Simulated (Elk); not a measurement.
# Ga2As3 (Pm-3m) in Elk: further runs, part 2 of 2

Elk 11.2.3 (patched build).

## 6. Band structure, PBE (strained along z by 0.04)

Contents of elk.in:

```
tasks
  0
  21

xctype
  20

rgkmax
  8.0

gmaxvr
  14.0

lmaxapw
  10

lmaxo
  10

nrmtscf
  1.5

nempty
  8

epspot
  1e-06

epsengy
  1e-05

maxscl
  120

stype
  3

swidth
  0.001837466

tforce
  .true.

plot1d
  8 80
  0.0 0.0 0.0
  0.0 0.5 0.0
  0.5 0.5 0.0
  0.0 0.0 0.0
  0.0 0.0 0.5
  0.0 0.5 0.5
  0.5 0.5 0.5
  0.0 0.0 0.5

sppath
  './'

avec
  9.40373073041 0.00000000000 0.00000000000
  0.00000000000 9.40373073041 0.00000000000
  0.00000000000 0.00000000000 9.77987995962

atoms
  2
  'Ga.in'
  2
  0.0000000000 0.0000000000 0.0000000000   0.000 0.000 0.000
  0.5000000000 0.5000000000 0.5000000000   0.000 0.000 0.000
  'As.in'
  3
  0.0000000000 0.5000000000 0.5000000000   0.000 0.000 0.000
  0.5000000000 0.0000000000 0.5000000000   0.000 0.000 0.000
  0.5000000000 0.5000000000 0.0000000000   0.000 0.000 0.000

ngridk
  5 5 5
```

Contents of Ga.in:

```
 'Ga'                                       : spsymb
 'gallium'                                  : spname
  -31.0000                                  : spzn
   127097.2539                              : spmass
  0.359211E-06    2.1500    55.5610    500    : rminsp, rmt, rmaxsp, nrmt
  11                                        : nstsp
   1   0   1   2.00000  T                   : nsp, lsp, ksp, occsp, spcore
   2   0   1   2.00000  T
   2   1   1   2.00000  T
   2   1   2   4.00000  T
   3   0   1   2.00000  T
   3   1   1   2.00000  T
   3   1   2   4.00000  T
   3   2   2   4.00000  F
   3   2   3   6.00000  F
   4   0   1   2.00000  F
   4   1   1   1.00000  F
   1                                        : apword
    0.1500   0  F                           : apwe0, apwdm, apwve
   0                                        : nlx
   4                                        : nlorb
   0   2                                    : lorbl, lorbord
    0.1500   0  F                           : lorbe0, lorbdm, lorbve
    0.1500   1  F
   1   2                                    : lorbl, lorbord
    0.1500   0  F                           : lorbe0, lorbdm, lorbve
    0.1500   1  F
   2   2                                    : lorbl, lorbord
    0.1500   0  F                           : lorbe0, lorbdm, lorbve
    0.1500   1  F
   2   2                                    : lorbl, lorbord
    0.1500   0  F                           : lorbe0, lorbdm, lorbve
   -0.7036   0  T
```

Contents of As.in:

```
 'As'                                       : spsymb
 'arsenic'                                  : spname
  -33.0000                                  : spzn
   136573.7220                              : spmass
  0.348155E-06    2.1500    44.7786    500    : rminsp, rmt, rmaxsp, nrmt
  12                                        : nstsp
   1   0   1   2.00000  T                   : nsp, lsp, ksp, occsp, spcore
   2   0   1   2.00000  T
   2   1   1   2.00000  T
   2   1   2   4.00000  T
   3   0   1   2.00000  T
   3   1   1   2.00000  T
   3   1   2   4.00000  T
   3   2   2   4.00000  F
   3   2   3   6.00000  F
   4   0   1   2.00000  F
   4   1   1   1.00000  F
   4   1   2   2.00000  F
   1                                        : apword
    0.1500   0  F                           : apwe0, apwdm, apwve
   0                                        : nlx
   5                                        : nlorb
   0   2                                    : lorbl, lorbord
    0.1500   0  F                           : lorbe0, lorbdm, lorbve
    0.1500   1  F
   1   2                                    : lorbl, lorbord
    0.1500   0  F                           : lorbe0, lorbdm, lorbve
    0.1500   1  F
   2   2                                    : lorbl, lorbord
    0.1500   0  F                           : lorbe0, lorbdm, lorbve
    0.1500   1  F
   2   2                                    : lorbl, lorbord
    0.1500   0  F                           : lorbe0, lorbdm, lorbve
   -1.4917   0  T
   0   2                                    : lorbl, lorbord
    0.1500   0  F                           : lorbe0, lorbdm, lorbve
   -0.5401   0  T
```

Potentials or basis: APW+lo.

The run is started by

```console
$ OMP_NUM_THREADS=8 elk
```

INFO.OUT:

```text
┌─────────────────────────┐
│ Elk code version 11.2.3 │
└─────────────────────────┘

All units are atomic (Hartree, Bohr, etc.)

┌─────────────────────────────────────────────────┐
│ Ground-state run starting from atomic densities │
└─────────────────────────────────────────────────┘

Lattice vectors :
   9.403730730       0.000000000       0.000000000
   0.000000000       9.403730730       0.000000000
   0.000000000       0.000000000       9.779879960

Reciprocal lattice vectors :
  0.6681587858       0.000000000       0.000000000
   0.000000000      0.6681587858       0.000000000
   0.000000000       0.000000000      0.6424603710

Unit cell volume      :    864.8362679
Brillouin zone volume :   0.2868175430

Muffin-tin inner radius fraction :   0.1000000000E-01

Nuclei treated as point charges

Species : 1 (Ga)
 parameters loaded from : Ga.in
[... 287 lines left out ...]
 total charge                :    161.0000000
 error                       :   0.7411080371E-02

┌──────────────────────────────┐
│ Self-consistent loop stopped │
└──────────────────────────────┘

Warning : core states of species 1 leak from the muffin-tin :   0.2779998093E-02

Warning : core states of species 2 leak from the muffin-tin :   0.6407385372E-03

Wrote STATE.OUT

Warning : forces can be off the total's slope at a low rgkmax or by a GGA

Forces :
 species :    1 (Ga)
  atom :    1
   Hellmann-Feynman          :     0.00000000    0.00000000    0.00000000
   IBS                       :    -0.00000000    0.00000000    0.00000000
   total force               :     0.00000000    0.00000000    0.00000000
   total magnitude           :     0.00000000
  atom :    2
   Hellmann-Feynman          :     0.00000000    0.00000000    0.00000000
   IBS                       :    -0.00000000    0.00000000    0.00000000
   total force               :     0.00000000    0.00000000    0.00000000
   total magnitude           :     0.00000000
 species :    2 (As)
  atom :    1
   Hellmann-Feynman          :     0.00000000    0.00000000    0.00000000
   IBS                       :    -0.00000000    0.00000000    0.00000000
   total force               :     0.00000000    0.00000000    0.00000000
   total magnitude           :     0.00000000
  atom :    2
   Hellmann-Feynman          :    -0.00000000    0.00000000    0.00000000
   IBS                       :     0.00000000    0.00000000    0.00000000
   total force               :     0.00000000    0.00000000    0.00000000
   total magnitude           :     0.00000000
  atom :    3
   Hellmann-Feynman          :     0.00000000    0.00000000    0.00000000
   IBS                       :     0.00000000    0.00000000    0.00000000
   total force               :     0.00000000    0.00000000    0.00000000
   total magnitude           :     0.00000000
```

stdout:

```text
┌─────────────────────────────────┐
│ Elk code version 11.2.3 started │
└─────────────────────────────────┘

Info(readinput): the functional depends on the density's gradient
 twice the muffin-tin radial points are taken where nrmtscf is not given

┌──────────────────┐
│ Current task : 0 │
└──────────────────┘

┌───────────────────┐
│ Current task : 21 │
└───────────────────┘

Info(bandstr):
 Band structure plot written to BAND_Sss_Aaaaa.OUT
 for all species and atoms

 Columns in the file are :
  distance, eigenvalue, total atomic character, l character (l = 0...3)

 Fermi energy is at zero in plot

 Vertex location lines written to BANDLINES.OUT

┌──────────────────┐
│ Elk code stopped │
└──────────────────┘
```

BANDLINES.OUT:

```text
0.000000000      -2.399846165
   0.000000000       1.951188191

  0.3340793929      -2.399846165
  0.3340793929       1.951188191

  0.6681587858      -2.399846165
  0.6681587858       1.951188191

   1.140618394      -2.399846165
   1.140618394       1.951188191

   1.461848580      -2.399846165
   1.461848580       1.951188191

   1.795927973      -2.399846165
   1.795927973       1.951188191

   2.130007366      -2.399846165
   2.130007366       1.951188191

   2.602466974      -2.399846165
   2.602466974       1.951188191
```

It took 60 s on 8 threads of Arm Neoverse V1, shared host; peak memory 0.76 GiB.

Results:

```yaml
Free_energy: -290383.9744 eV
Band_gap_along_the_path: none (metal or under the smearing width)
Density_of_states_at_the_Fermi_level: 5.48 states/eV per cell
```

Levels at the corners of the path, in eV from the Fermi level:
| point | band 34 | band 35 | band 36 | band 37 | band 38 | band 39 |
| --- | --- | --- | --- | --- | --- | --- |
| Γ | -0.01 | -0.01 | 0.16 | 0.21 | 0.28 | 0.28 |
| X | -1.24 | -0.65 | 0.14 | 0.38 | 0.53 | 1.66 |
| M | -1.34 | -0.92 | -0.92 | 0.94 | 1.90 | 2.01 |
| Γ | -0.01 | -0.01 | 0.16 | 0.21 | 0.28 | 0.28 |
| Z | -1.21 | -0.51 | -0.24 | 0.54 | 0.54 | 1.38 |
| R | -0.97 | -0.85 | -0.72 | 0.75 | 1.78 | 2.07 |
| A | 0.78 | 0.99 | 1.83 | 1.83 | 2.05 | 3.40 |
| Z | -1.21 | -0.51 | -0.24 | 0.54 | 0.54 | 1.38 |

Caveat: this basis is too plain for energies of distortion; some core charge leaks from the spheres.
